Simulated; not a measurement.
# SnMo: from a guess to a relaxed structure

Where does this trial cell of SnMo go when cell and atoms are let free?

Method: DFT PBE, scalar-relativistic, plane waves, PAW.

1 further run of the same task is left out (it didn't finish).

## 1. The system as given

Symmetry: Pm-3m, No. 221, cubic system. Conventional cell: a = 3.605 Å, b = 3.605 Å, c = 3.605 Å, α = 90.00°, β = 90.00°, γ = 90.00°. Sn (site symmetry m-3m) is surrounded by 8 Mo at 3.12 Å. Mo (site symmetry m-3m) is surrounded by 8 Sn at 3.12 Å.

As a file:

```
Sn Mo
1.0
     3.60454    0.00000    0.00000
     0.00000    3.60454    0.00000
     0.00000    0.00000    3.60454
Sn Mo
1 1
Direct
  0.50000 0.50000 0.50000
  0.00000 0.00000 0.00000
```

The cell is invented: random cell by space group and Wyckoff sites (Pm-3m, No. 221). Its size is a rough estimate.

## 2. Probe: one point on a coarse mesh

Contents of input.yaml:

```yaml
crystal:
  lattice:
    - [3.60454369, 0.0, 0.0]
    - [0.0, 3.60454369, 0.0]
    - [0.0, 0.0, 3.60454369]
  atoms:
    - { symbol: Sn, position: [0.5, 0.5, 0.5] }
    - { symbol: Mo, position: [0.0, 0.0, 0.0] }
basis:
  ecutwfc: 420
kpoints:
  mp_grid: { grid: [6, 6, 6] }
hamiltonian:
  xc: pbe
scf:
  occupations: { method: gaussian, width: 0.1 }
  lower_state_search: "off"
output:
  forces: true
  stress: true
  eigenvalues: true
```

Launch:

```bash
$ dft run input.yaml --threads 1 --pin off --max-ram 2048MiB --backend cpu --events-out ev --progress --plain --runs-dir out
```

Output:

```text
Warning: RAYON_NUM_THREADS=1 ignored (pool sized by the plan → 1); use --threads N
Engine: dft, aarch64-unknown-linux-gnu
Pseudopotentials: kind: paw
Pseudopotential: Sn, paw, valence charge 14, recommended cutoff 420 eV (normal), Sn.paw
Pseudopotential: Mo, paw, valence charge 14, recommended cutoff 420 eV (normal), Mo.paw
Functional definition: PBE
  parameter kappa = 0.804
  parameter beta = 0.06672455060314922
  exchange = pbe_x(kappa = kappa, mu = beta*pi^2/3)
  correlation = pbe_c(beta = beta)
Crystal: 2 atoms, lattice volume = 46.833 Å³
Basis set: ecut = 420 eV, 925 PW (Γ), exchange–correlation on 50×50×50 points (8 copies of the dense FFT grid, shifted against one another)
Bands: 18, of which v1, the nominal top of the filled ones, is band 14 counted from 1 (13 counted from 0)
Symmetry: 48 space group operations
Space group: Pm-3m (ITA 221), of the structure as read, at distance tolerance 3.6e-5 Å
k-points: 20 of 216
Non-local potential: Sn, projectors of the file, l = 0: 2, l = 1: 2, l = 2: 2, l = 3: 2
Non-local potential: Mo, projectors of the file, l = 0: 3, l = 1: 2, l = 2: 2, l = 3: 1
PAW form: soft (Blöchl's): semilocal exchange-correlation on the pseudo side does not see the compensation charge
PAW one-centre angular grid: Sn, 590 points (default); XC on 64 Gauss nodes
PAW one-centre angular grid: Mo, 590 points (default); XC on 64 Gauss nodes
Initial density: superposition of atomic densities (neutral atoms: chi_scale 0, normalization atom), corrected by the library's trained network
Initial wavefunctions: pseudopotential atomic-orbital guess
Functional: x = pbe(κ = 0.804, μ = 0.2195149727645171), c = pbe(β = 0.06672455060314922)
SCF iter   1: F=—  HF=-10978.560060 eV  |F-HF|=—  |Δ(HF+E_count)|=         —  Δρ=5.23e-3  dr2=1.95e-2  ethr=1.77e-3  ⟨swp⟩=5.7  Hψ=1702  notcnv=0
preconditioner: auto → Kerker (q_TF=auto, 2.504 Å⁻¹)  [metal: Δε(μ)=0.003 eV  Ē_g=14.267 eV  σ=0.100 eV  W_gap=0.01  n_scr=18 (ndim 8)  ℏωp=24.3 eV  f_vac=0.000  D(μ)=6.49/eV (n_scr^D=92)]
SCF iter   2: F=—  HF=-10978.557516 eV  |F-HF|=—  |Δ(HF+E_count)|=   2.54e-3  Δρ=2.18e-3  dr2=1.76e-3  ethr=6.96e-5  ⟨swp⟩=1.8  Hψ=549  notcnv=0
SCF iter   3: F=—  HF=-10978.557389 eV  |F-HF|=—  |Δ(HF+E_count)|=   1.27e-4  Δρ=1.07e-3  dr2=4.92e-4  ethr=6.29e-6  ⟨swp⟩=1.4  Hψ=367  notcnv=0
SCF iter   4: F=—  HF=-10978.557334 eV  |F-HF|=—  |Δ(HF+E_count)|=   5.53e-5  Δρ=1.36e-4  dr2=5.39e-6  ethr=1.76e-6  ⟨swp⟩=2.2  Hψ=489  notcnv=0  defer=1
SCF iter   5: F=—  HF=-10978.557352 eV  |F-HF|=—  |Δ(HF+E_count)|=   1.86e-5  Δρ=1.58e-5  dr2=7.05e-8  ethr=1.92e-8  ⟨swp⟩=2.2  Hψ=539  notcnv=0  defer=1
SCF iter   6: F=-10978.557352 eV  HF=-10978.557352 eV  |F-HF|=2.98e-10  |Δ(HF+E_count)|=   9.36e-9  Δρ=5.06e-6  dr2=8.96e-9  ethr=2.52e-10  ⟨swp⟩=3.4  Hψ=1358  notcnv=0
SCF 1 converged in 6 iterations: F = -10978.557352 eV  dr2 = 8.96e-9
SCF converged after 6 iterations
Free energy (F): -10978.557352 eV
Harris-Foulkes:  -10978.557352 eV  (|F-HF|=2.98e-10)
Internal energy: -10978.525366 eV  (E = F + TS)
E sigma→0 (E₀):  -10978.541359 eV
Entropy (-TS):   -0.031986 eV (-15.993 meV/atom)
Fermi energy:    12.771645 eV
--- Per-component energies (eV) ---
  E_band       = -212.286020
  E_kinetic    = 620.227410
  E_local      = -1798.224674  (includes V_loc(G=0)·N_el)
  E_nonlocal   = 112.822343
  E_hartree    = 837.356639
  E_xc         = -560.927759
  E_vxc        = -318.452835  (∫ρ·V_xc dr)
  E_paw        = -7340.287038  (= ΣΔE_a)
  E_vpaw       = -503.369160  (= ΣTr[D̂ρ^β])
  E_aug_tail   = 0.000047  (compensation charges beyond the density's cutoff)
  E_ewald      = -2849.492334
  E_smearing   = -0.031986  (= −TS)
  E_closure    = -0.000000  (closes the sum)
  Σ components = -10978.557352   (vs F -10978.557352, Δ=0.00e0)
--- Forces (eV/Å), atoms counted from 1 ---
  atom   1  Sn     0.00000000    -0.00000000     0.00000000
  atom   2  Mo    -0.00000000     0.00000000    -0.00000000
  max |Σ_I F_I| component: 2.58e-29 eV/Å
--- Stress (GPa, compression-positive) ---
      -20.398077      -0.000000       0.000000
       -0.000000     -20.398077       0.000000
        0.000000       0.000000     -20.398077
  P = ⅓ Tr σ = -20.3981 GPa (-203.981 kbar)
--- Band table (eV; the first three rows and the last of 20) ---
  k-point 0: bands = ["-48.1470", "-22.1716", "-22.1716", "-22.1716", "-8.3025", "-8.3025", "-8.2354", "-8.2354", "-8.2354", "3.2117", "11.0930", "11.0930", "13.3401", "13.3401", "13.3401", "15.0111", "15.0111", "15.0111"]
  k-point 1: bands = ["-48.1463", "-22.1865", "-22.1705", "-22.1705", "-8.3012", "-8.2827", "-8.2400", "-8.2400", "-8.2344", "3.5452", "10.7486", "11.1684", "12.6882", "12.6882", "13.3487", "13.8170", "16.0242", "16.0242"]
  k-point 2: bands = ["-48.1448", "-22.2163", "-22.1683", "-22.1683", "-8.2985", "-8.2494", "-8.2494", "-8.2431", "-8.2326", "4.4700", "9.0454", "11.3300", "11.9743", "11.9743", "13.3660", "13.8250", "17.8336", "17.8336"]
  k-point 19: bands = ["-48.1382", "-22.2188", "-22.2188", "-22.2188", "-8.2772", "-8.2772", "-8.2772", "-8.1781", "-8.1781", "8.6351", "9.2778", "9.2778", "9.2778", "14.2059", "14.2059", "15.7643", "15.7643", "15.7643"]
```

Run time: 1.3 s. Hardware: 1 thread of Arm Neoverse V1, shared host; peak memory 0.29 GiB.

The probe gives pressure -20.4 GPa, largest force 0.00 eV/Å, gap on this mesh none (metal). A cheap, loose relaxation comes first.

## 3. A loose first relaxation

input.yaml, as its differences from that of step 2:

```diff
@@ -21 +21,6 @@
   eigenvalues: true
+relax:
+  adjacent_minimum: "off"
+  f_tol: 0.04
+  max_steps: 70
+  cell: { stress_tol: 0.4 }
```

Launch:

```bash
$ dft run input.yaml --threads 1 --pin off --max-ram 2048MiB --backend cpu --events-out ev --progress --plain --runs-dir out
```

Output:

```text
Warning: RAYON_NUM_THREADS=1 ignored (pool sized by the plan → 1); use --threads N
[... 9 set-up lines as earlier in the session ...]
Crystal: 2 atoms, lattice volume = 46.833 Å³
Basis set: ecut = 420 eV, 925 PW (Γ), exchange–correlation on 50×50×50 points (8 copies of the dense FFT grid, shifted against one another)
Bands: 18, of which v1, the nominal top of the filled ones, is band 14 counted from 1 (13 counted from 0)
[... 2 set-up lines as earlier in the session ...]
k-points: 20 of 216
[... 8 set-up lines as earlier in the session ...]
SCF iter   1: F=—  HF=-10978.560060 eV  |F-HF|=—  |Δ(HF+E_count)|=         —  Δρ=5.23e-3  dr2=1.95e-2  ethr=1.77e-3  ⟨swp⟩=5.7  Hψ=1702  notcnv=0
preconditioner: auto → Kerker (q_TF=auto, 2.504 Å⁻¹)  [metal: Δε(μ)=0.003 eV  Ē_g=14.267 eV  σ=0.100 eV  W_gap=0.01  n_scr=18 (ndim 8)  ℏωp=24.3 eV  f_vac=0.000  D(μ)=6.49/eV (n_scr^D=92)]
SCF iter   2: F=—  HF=-10978.557516 eV  |F-HF|=—  |Δ(HF+E_count)|=   2.54e-3  Δρ=2.18e-3  dr2=1.76e-3  ethr=6.96e-5  ⟨swp⟩=1.8  Hψ=549  notcnv=0
SCF iter   3: F=—  HF=-10978.557389 eV  |F-HF|=—  |Δ(HF+E_count)|=   1.27e-4  Δρ=1.07e-3  dr2=4.92e-4  ethr=6.29e-6  ⟨swp⟩=1.4  Hψ=367  notcnv=0
SCF iter   4: F=—  HF=-10978.557334 eV  |F-HF|=—  |Δ(HF+E_count)|=   5.54e-5  Δρ=1.36e-4  dr2=5.39e-6  ethr=1.76e-6  ⟨swp⟩=2.2  Hψ=489  notcnv=0  defer=1
SCF iter   5: F=—  HF=-10978.557352 eV  |F-HF|=—  |Δ(HF+E_count)|=   1.85e-5  Δρ=1.58e-5  dr2=7.05e-8  ethr=1.92e-8  ⟨swp⟩=2.2  Hψ=539  notcnv=0  defer=1
SCF iter   6: F=-10978.557352 eV  HF=-10978.557352 eV  |F-HF|=2.91e-10  |Δ(HF+E_count)|=   9.44e-9  Δρ=5.06e-6  dr2=8.96e-9  ethr=2.52e-10  ⟨swp⟩=3.4  Hψ=1367  notcnv=0
SCF 1 converged in 6 iterations: F = -10978.557352 eV  dr2 = 8.96e-9
relax step   1: F+E_penalty+E_count = -10978.55735250 eV  Δ(F+E_penalty+E_count) = +0.000e0 eV  max|allowed force component| = 4.023e-29 eV/Å  Δτ_max = 0.0000 Å  P = -20.398 GPa  Ω = 46.833 Å³  (6 SCF iters, dr2 threshold 1.00e-7 eV, accepted)
Crystal: 2 atoms, lattice volume = 40.312 Å³
Basis set: ecut = 420 eV, 751 PW (Γ), exchange–correlation on 50×50×50 points (8 copies of the dense FFT grid, shifted against one another)
Initial density: handed on by an earlier stage of this run
Initial wavefunctions: those handed on with the density
iter 1 solved again at ethr=1.32e-4 eV; its pass at ethr=3.10e-3 eV (dr2=3.68e-2 eV) is discarded
SCF iter   1: F=—  HF=-10979.233735 eV  |F-HF|=—  |Δ(HF+E_count)|=         —  Δρ=7.78e-3  dr2=3.78e-2  ethr=1.32e-4  ⟨swp⟩=1.0  Hψ=2134  notcnv=0
preconditioner: auto → none  [metal: Δε(μ)=0.019 eV  Ē_g=14.844 eV  σ=0.100 eV  W_gap=0.11  n_scr=6 (ndim 8)  ℏωp=26.2 eV  f_vac=0.000  D(μ)=6.11/eV (n_scr^D=92)]
SCF iter   2: F=—  HF=-10979.227238 eV  |F-HF|=—  |Δ(HF+E_count)|=   6.50e-3  Δρ=3.06e-3  dr2=4.28e-3  ethr=1.32e-4  ⟨swp⟩=1.9  Hψ=405  notcnv=0
SCF iter   3: F=—  HF=-10979.226768 eV  |F-HF|=—  |Δ(HF+E_count)|=   4.70e-4  Δρ=5.95e-4  dr2=1.00e-4  ethr=1.53e-5  ⟨swp⟩=2.0  Hψ=420  notcnv=0
SCF iter   4: F=—  HF=-10979.226781 eV  |F-HF|=—  |Δ(HF+E_count)|=   1.34e-5  Δρ=8.82e-5  dr2=1.58e-6  ethr=3.58e-7  ⟨swp⟩=2.4  Hψ=544  notcnv=0
iter 5 did not close the SCF: its close was put off for the readings that it lacked (scf_convergence_deferred on its scf_iter line)
SCF iter   5: F=-10979.226782 eV  HF=-10979.226782 eV  |F-HF|=1.03e-8  |Δ(HF+E_count)|=   2.61e-7  Δρ=2.12e-5  dr2=5.38e-8  ethr=5.64e-9  ⟨swp⟩=2.0  Hψ=563  notcnv=0
SCF iter   6: F=-10979.226782 eV  HF=-10979.226782 eV  |F-HF|=5.35e-10  |Δ(HF+E_count)|=   2.88e-8  Δρ=1.73e-6  dr2=4.70e-10  ethr=1.92e-10  ⟨swp⟩=2.8  Hψ=1367  notcnv=0
SCF 2 converged in 6 iterations: F = -10979.226782 eV  dr2 = 4.70e-10
relax step   2: F+E_penalty+E_count = -10979.22678177 eV  Δ(F+E_penalty+E_count) = -6.694e-1 eV  max|allowed force component| = 2.235e-30 eV/Å  Δτ_max = 0.0000 Å  P = -10.616 GPa  Ω = 40.312 Å³  energy of the carried Pulay correction = +1.680e-3 eV  (6 SCF iters, dr2 threshold 2.00e-7 eV, accepted)
Crystal: 2 atoms, lattice volume = 35.043 Å³
Basis set: ecut = 420 eV, 691 PW (Γ), exchange–correlation on 50×50×50 points (8 copies of the dense FFT grid, shifted against one another)
iter 1 solved again at ethr=2.47e-5 eV; its pass at ethr=3.10e-3 eV (dr2=6.93e-3 eV) is discarded
SCF iter   1: F=—  HF=-10979.293833 eV  |F-HF|=—  |Δ(HF+E_count)|=         —  Δρ=5.04e-3  dr2=7.31e-3  ethr=2.47e-5  ⟨swp⟩=2.1  Hψ=2381  notcnv=0
preconditioner: auto → none  [metal: Δε(μ)=0.042 eV  Ē_g=15.560 eV  σ=0.100 eV  W_gap=0.23  n_scr=6 (ndim 8)  ℏωp=28.1 eV  f_vac=0.000  D(μ)=6.26/eV (n_scr^D=92)]
SCF iter   2: F=—  HF=-10979.293138 eV  |F-HF|=—  |Δ(HF+E_count)|=   6.95e-4  Δρ=2.57e-3  dr2=1.47e-3  ethr=2.47e-5  ⟨swp⟩=2.4  Hψ=558  notcnv=0
SCF iter   3: F=—  HF=-10979.293227 eV  |F-HF|=—  |Δ(HF+E_count)|=   8.90e-5  Δρ=3.55e-4  dr2=3.07e-5  ethr=5.25e-6  ⟨swp⟩=1.9  Hψ=416  notcnv=0
SCF iter   4: F=—  HF=-10979.293220 eV  |F-HF|=—  |Δ(HF+E_count)|=   7.05e-6  Δρ=7.13e-5  dr2=1.33e-6  ethr=1.10e-7  ⟨swp⟩=2.0  Hψ=539  notcnv=0
iter 5 did not close the SCF: its close was put off for the readings that it lacked (scf_convergence_deferred on its scf_iter line)
SCF iter   5: F=-10979.293220 eV  HF=-10979.293220 eV  |F-HF|=1.32e-8  |Δ(HF+E_count)|=   1.41e-7  Δρ=1.87e-5  dr2=2.86e-8  ethr=4.74e-9  ⟨swp⟩=2.4  Hψ=560  notcnv=0
SCF iter   6: F=-10979.293220 eV  HF=-10979.293220 eV  |F-HF|=2.80e-10  |Δ(HF+E_count)|=   1.60e-8  Δρ=2.18e-6  dr2=8.82e-10  ethr=1.02e-10  ⟨swp⟩=2.0  Hψ=1195  notcnv=0
SCF 3 converged in 6 iterations: F = -10979.293220 eV  dr2 = 8.82e-10
relax step   3: F+E_penalty+E_count = -10979.29322028 eV  Δ(F+E_penalty+E_count) = -6.644e-2 eV  max|allowed force component| = 9.762e-30 eV/Å  Δτ_max = 0.0000 Å  P = +8.959 GPa  Ω = 35.043 Å³  energy of the carried Pulay correction = +3.233e-3 eV  (6 SCF iters, dr2 threshold 2.00e-7 eV, accepted)
Crystal: 2 atoms, lattice volume = 37.084 Å³
Basis set: ecut = 420 eV, 739 PW (Γ), exchange–correlation on 50×50×50 points (8 copies of the dense FFT grid, shifted against one another)
iter 1 solved again at ethr=6.68e-6 eV; its pass at ethr=3.10e-3 eV (dr2=1.87e-3 eV) is discarded
SCF iter   1: F=—  HF=-10979.346231 eV  |F-HF|=—  |Δ(HF+E_count)|=         —  Δρ=2.29e-3  dr2=1.91e-3  ethr=6.68e-6  ⟨swp⟩=1.8  Hψ=2400  notcnv=0
preconditioner: auto → none  [metal: Δε(μ)=0.029 eV  Ē_g=15.268 eV  σ=0.100 eV  W_gap=0.16  n_scr=6 (ndim 8)  ℏωp=27.3 eV  f_vac=0.000  D(μ)=5.78/eV (n_scr^D=80)]
SCF iter   2: F=—  HF=-10979.345924 eV  |F-HF|=—  |Δ(HF+E_count)|=   3.06e-4  Δρ=1.15e-3  dr2=2.60e-4  ethr=6.68e-6  ⟨swp⟩=2.6  Hψ=547  notcnv=0
SCF iter   3: F=—  HF=-10979.345941 eV  |F-HF|=—  |Δ(HF+E_count)|=   1.65e-5  Δρ=1.82e-4  dr2=7.70e-6  ethr=9.30e-7  ⟨swp⟩=2.0  Hψ=555  notcnv=0
SCF iter   4: F=—  HF=-10979.345938 eV  |F-HF|=—  |Δ(HF+E_count)|=   3.12e-6  Δρ=3.68e-5  dr2=3.99e-7  ethr=2.75e-8  ⟨swp⟩=2.1  Hψ=571  notcnv=0
iter 5 did not close the SCF: its close was put off for the readings that it lacked (scf_convergence_deferred on its scf_iter line)
SCF iter   5: F=-10979.345938 eV  HF=-10979.345938 eV  |F-HF|=1.87e-10  |Δ(HF+E_count)|=   9.13e-8  Δρ=3.00e-6  dr2=1.22e-9  ethr=1.42e-9  ⟨swp⟩=2.5  Hψ=535  notcnv=0
SCF iter   6: F=-10979.345938 eV  HF=-10979.345938 eV  |F-HF|=7.64e-11  |Δ(HF+E_count)|=   1.57e-9  Δρ=5.35e-7  dr2=1.00e-10  ethr=4.35e-12  ⟨swp⟩=1.1  Hψ=1086  notcnv=0
SCF 4 converged in 6 iterations: F = -10979.345938 eV  dr2 = 1.00e-10
relax step   4: F+E_penalty+E_count = -10979.34593790 eV  Δ(F+E_penalty+E_count) = -5.272e-2 eV  max|allowed force component| = 3.221e-30 eV/Å  Δτ_max = 0.0000 Å  P = -0.263 GPa  Ω = 37.084 Å³  energy of the carried Pulay correction = +2.609e-3 eV  (6 SCF iters, dr2 threshold 2.00e-7 eV, accepted)
Basis set: ecut = 420 eV, 739 PW (Γ), exchange–correlation on 48×48×48 points (8 copies of the dense FFT grid, shifted against one another)
Initial wavefunctions: pseudopotential atomic-orbital guess (no wavefunctions were taken with the density)
iter 1 solved again at ethr=1.12e-8 eV; its pass at ethr=3.10e-3 eV (dr2=3.13e-6 eV) is discarded
SCF iter   1: F=—  HF=-10979.343539 eV  |F-HF|=—  |Δ(HF+E_count)|=         —  Δρ=2.84e-4  dr2=3.84e-6  ethr=1.12e-8  ⟨swp⟩=3.7  Hψ=2905  notcnv=0
preconditioner: auto → none  [metal: Δε(μ)=0.031 eV  Ē_g=15.231 eV  σ=0.100 eV  W_gap=0.17  n_scr=6 (ndim 8)  ℏωp=27.3 eV  f_vac=0.000  D(μ)=5.82/eV (n_scr^D=92)]
SCF iter   2: F=—  HF=-10979.343538 eV  |F-HF|=—  |Δ(HF+E_count)|=   4.88e-7  Δρ=1.37e-4  dr2=8.34e-7  ethr=1.12e-8  ⟨swp⟩=2.9  Hψ=712  notcnv=0
SCF iter   3: F=—  HF=-10979.343540 eV  |F-HF|=—  |Δ(HF+E_count)|=   1.67e-6  Δρ=2.09e-5  dr2=2.80e-8  ethr=2.98e-9  ⟨swp⟩=2.0  Hψ=631  notcnv=0
SCF iter   4: F=—  HF=-10979.343540 eV  |F-HF|=—  |Δ(HF+E_count)|=   5.08e-8  Δρ=3.52e-6  dr2=1.53e-9  ethr=1.00e-10  ⟨swp⟩=2.1  Hψ=590  notcnv=0
iter 5 did not close the SCF: its close was put off for the readings that it lacked (scf_convergence_deferred on its scf_iter line)
SCF iter   5: F=-10979.343540 eV  HF=-10979.343540 eV  |F-HF|=2.00e-11  |Δ(HF+E_count)|=  8.91e-10  Δρ=5.36e-7  dr2=5.87e-11  ethr=5.48e-12  ⟨swp⟩=2.0  Hψ=551  notcnv=0
SCF iter   6: F=-10979.343540 eV  HF=-10979.343540 eV  |F-HF|=5.46e-12  |Δ(HF+E_count)|=  1.82e-12  Δρ=5.36e-8  dr2=6.22e-13  ethr=1.00e-12  ⟨swp⟩=2.4  Hψ=1089  notcnv=0
SCF 5 converged in 6 iterations: F = -10979.343540 eV  dr2 = 6.22e-13
relax step   5: F+E_penalty+E_count = -10979.34354014 eV  Δ(F+E_penalty+E_count) = +2.398e-3 eV  max|allowed force component| = 6.179e-30 eV/Å  Δτ_max = 0.0000 Å  P = -0.269 GPa  Ω = 37.084 Å³  stress off target by 2.69e-1 GPa  SCF on the basis re-selected at this cell (its energy is not comparable with the rows above)  (6 SCF iters)
basis re-selected at this cell: Δ(F+E_penalty+E_count) = +2.398e-3 eV, ΔP = -0.006 GPa vs the last step (what re-selecting the basis moved, of the pressure what is left beyond the Pulay correction that the steps carried, after the strain that the cell walked since its last selection, with what the two solves' SCF thresholds leave and, on support functions, any second-order correction that the steps lacked; it is no measure of the basis error at this ecutwfc). The dense FFT grid was sized anew with the basis: this SCF ran on 24×24×24 points, the steps before it on 25×25×25, so part of this shift can come from that change (see relax.cell in the input reference). This SCF's stress stands 2.69e-1 GPa from its target on what of the cell is left free (relax.cell.stress_tol is 4.00e-1 GPa) and its largest allowed force component is 6.18e-30 eV/Å (relax.f_tol is 4.00e-2 eV/Å): within both
SCF converged after 6 iterations
Free energy (F): -10979.343540 eV
Harris-Foulkes:  -10979.343540 eV  (|F-HF|=5.46e-12)
Internal energy: -10979.314430 eV  (E = F + TS)
E sigma→0 (E₀):  -10979.328985 eV
Entropy (-TS):   -0.029110 eV (-14.555 meV/atom)
Fermi energy:    17.058352 eV
--- Per-component energies (eV) ---
  E_band       = -96.878886
  E_kinetic    = 630.691502
  E_local      = -1461.443202  (includes V_loc(G=0)·N_el)
  E_nonlocal   = 113.171946
  E_hartree    = 725.226814
  E_xc         = -565.667535
  E_vxc        = -324.946601  (∫ρ·V_xc dr)
  E_paw        = -7341.256474  (= ΣΔE_a)
  E_vpaw       = -504.806185  (= ΣTr[D̂ρ^β])
  E_aug_tail   = 0.000033  (compensation charges beyond the density's cutoff)
  E_ewald      = -3080.037515
  E_smearing   = -0.029110  (= −TS)
  E_closure    = -0.000000  (closes the sum)
  Σ components = -10979.343540   (vs F -10979.343540, Δ=0.00e0)
--- Forces (eV/Å), atoms counted from 1 ---
  atom   1  Sn    -0.00000000    -0.00000000     0.00000000
  atom   2  Mo    -0.00000000    -0.00000000    -0.00000000
  max |Σ_I F_I| component: 1.29e-29 eV/Å
--- Stress (GPa, compression-positive) ---
       -0.268503       0.000000      -0.000000
        0.000000      -0.268503      -0.000000
       -0.000000      -0.000000      -0.268503
  P = ⅓ Tr σ = -0.2685 GPa (-2.685 kbar)
--- Band table (eV; the first three rows and the last of 20) ---
  k-point 0: bands = ["-43.6466", "-17.6924", "-17.6924", "-17.6924", "-4.1278", "-4.1278", "-3.9703", "-3.9703", "-3.9703", "6.0507", "14.6746", "14.6746", "17.9013", "17.9013", "17.9013", "19.8209", "19.8209", "19.8209"]
  k-point 1: bands = ["-43.6441", "-17.7323", "-17.6897", "-17.6897", "-4.1238", "-4.0839", "-3.9791", "-3.9791", "-3.9678", "6.4787", "14.3673", "14.7582", "16.9522", "16.9522", "17.8997", "18.6377", "21.2062", "21.2062"]
  k-point 2: bands = ["-43.6391", "-17.8111", "-17.6844", "-17.6844", "-4.1157", "-3.9966", "-3.9966", "-3.9955", "-3.9627", "7.6864", "12.5753", "14.9381", "15.9594", "15.9594", "17.8967", "18.6202", "23.5605", "23.5605"]
  k-point 19: bands = ["-43.6174", "-17.8143", "-17.8143", "-17.8143", "-4.0537", "-4.0537", "-4.0537", "-3.8490", "-3.8490", "12.4266", "12.4266", "12.4266", "13.5860", "19.1394", "19.1394", "20.6121", "20.6121", "20.6121"]
--- Relaxed structure (4 steps of the walk, 4 accepted, 1 SCFs on fresh bases) ---
  F+E_penalty+E_count = -10979.34354014 eV   max|allowed force component| = 6.179e-30 eV/Å   (the final SCF, on the basis selected at the relaxed cell)
  cell:  # Å, volume = 37.0839 Å³
    - [3.3347384768482624, -5.7777898331617076e-34, -2.311115933264683e-33]
    - [2.4395112628904983e-33, 3.3347384768482624, 0.0]
    - [-5.135813185032629e-34, 0.0, 3.3347384768482624]
  atoms:
    - { symbol: Sn, position: [0.5, 0.5, 0.5] }
    - { symbol: Mo, position: [-8.548898767873935e-34, -2.6322217645804925e-47, 7.124082306561613e-35] }
```

Wall time 6.8 s (1 thread of Arm Neoverse V1, shared host); peak memory 0.31 GiB.

Relaxation path:

```csv
step,E - E(step 1) (eV/cell),largest force component (eV/Å),pressure (GPa),volume (Å³)
1,0.0000,0.0000,-20.40,46.83
2,-0.6694,0.0000,-10.62,40.31
3,-0.7359,0.0000,8.96,35.04
4,-0.7886,0.0000,-0.26,37.08
5,-0.7862,0.0000,-0.27,37.08
```

Step 1 is the start. Step 5 repeats the geometry before it on a plane-wave basis chosen anew for that cell, so its energy need not be comparable with the rows above.

|  | before | after | change |
| --- | --- | --- | --- |
| a (Å) | 3.605 | 3.335 | -7.5 % |
| b (Å) | 3.605 | 3.335 | -7.5 % |
| c (Å) | 3.605 | 3.335 | -7.5 % |
| volume (Å³/atom) | 23.42 | 18.54 | -20.8 % |
| shortest distance (Å) | 3.122 | 2.888 | -7.5 % |
| space group (0.01 Å) | Pm-3m | Pm-3m | same |

The run keeps the 48 symmetry operations of the start, so it could not have lowered the symmetry.

[end of part 1 of 2]
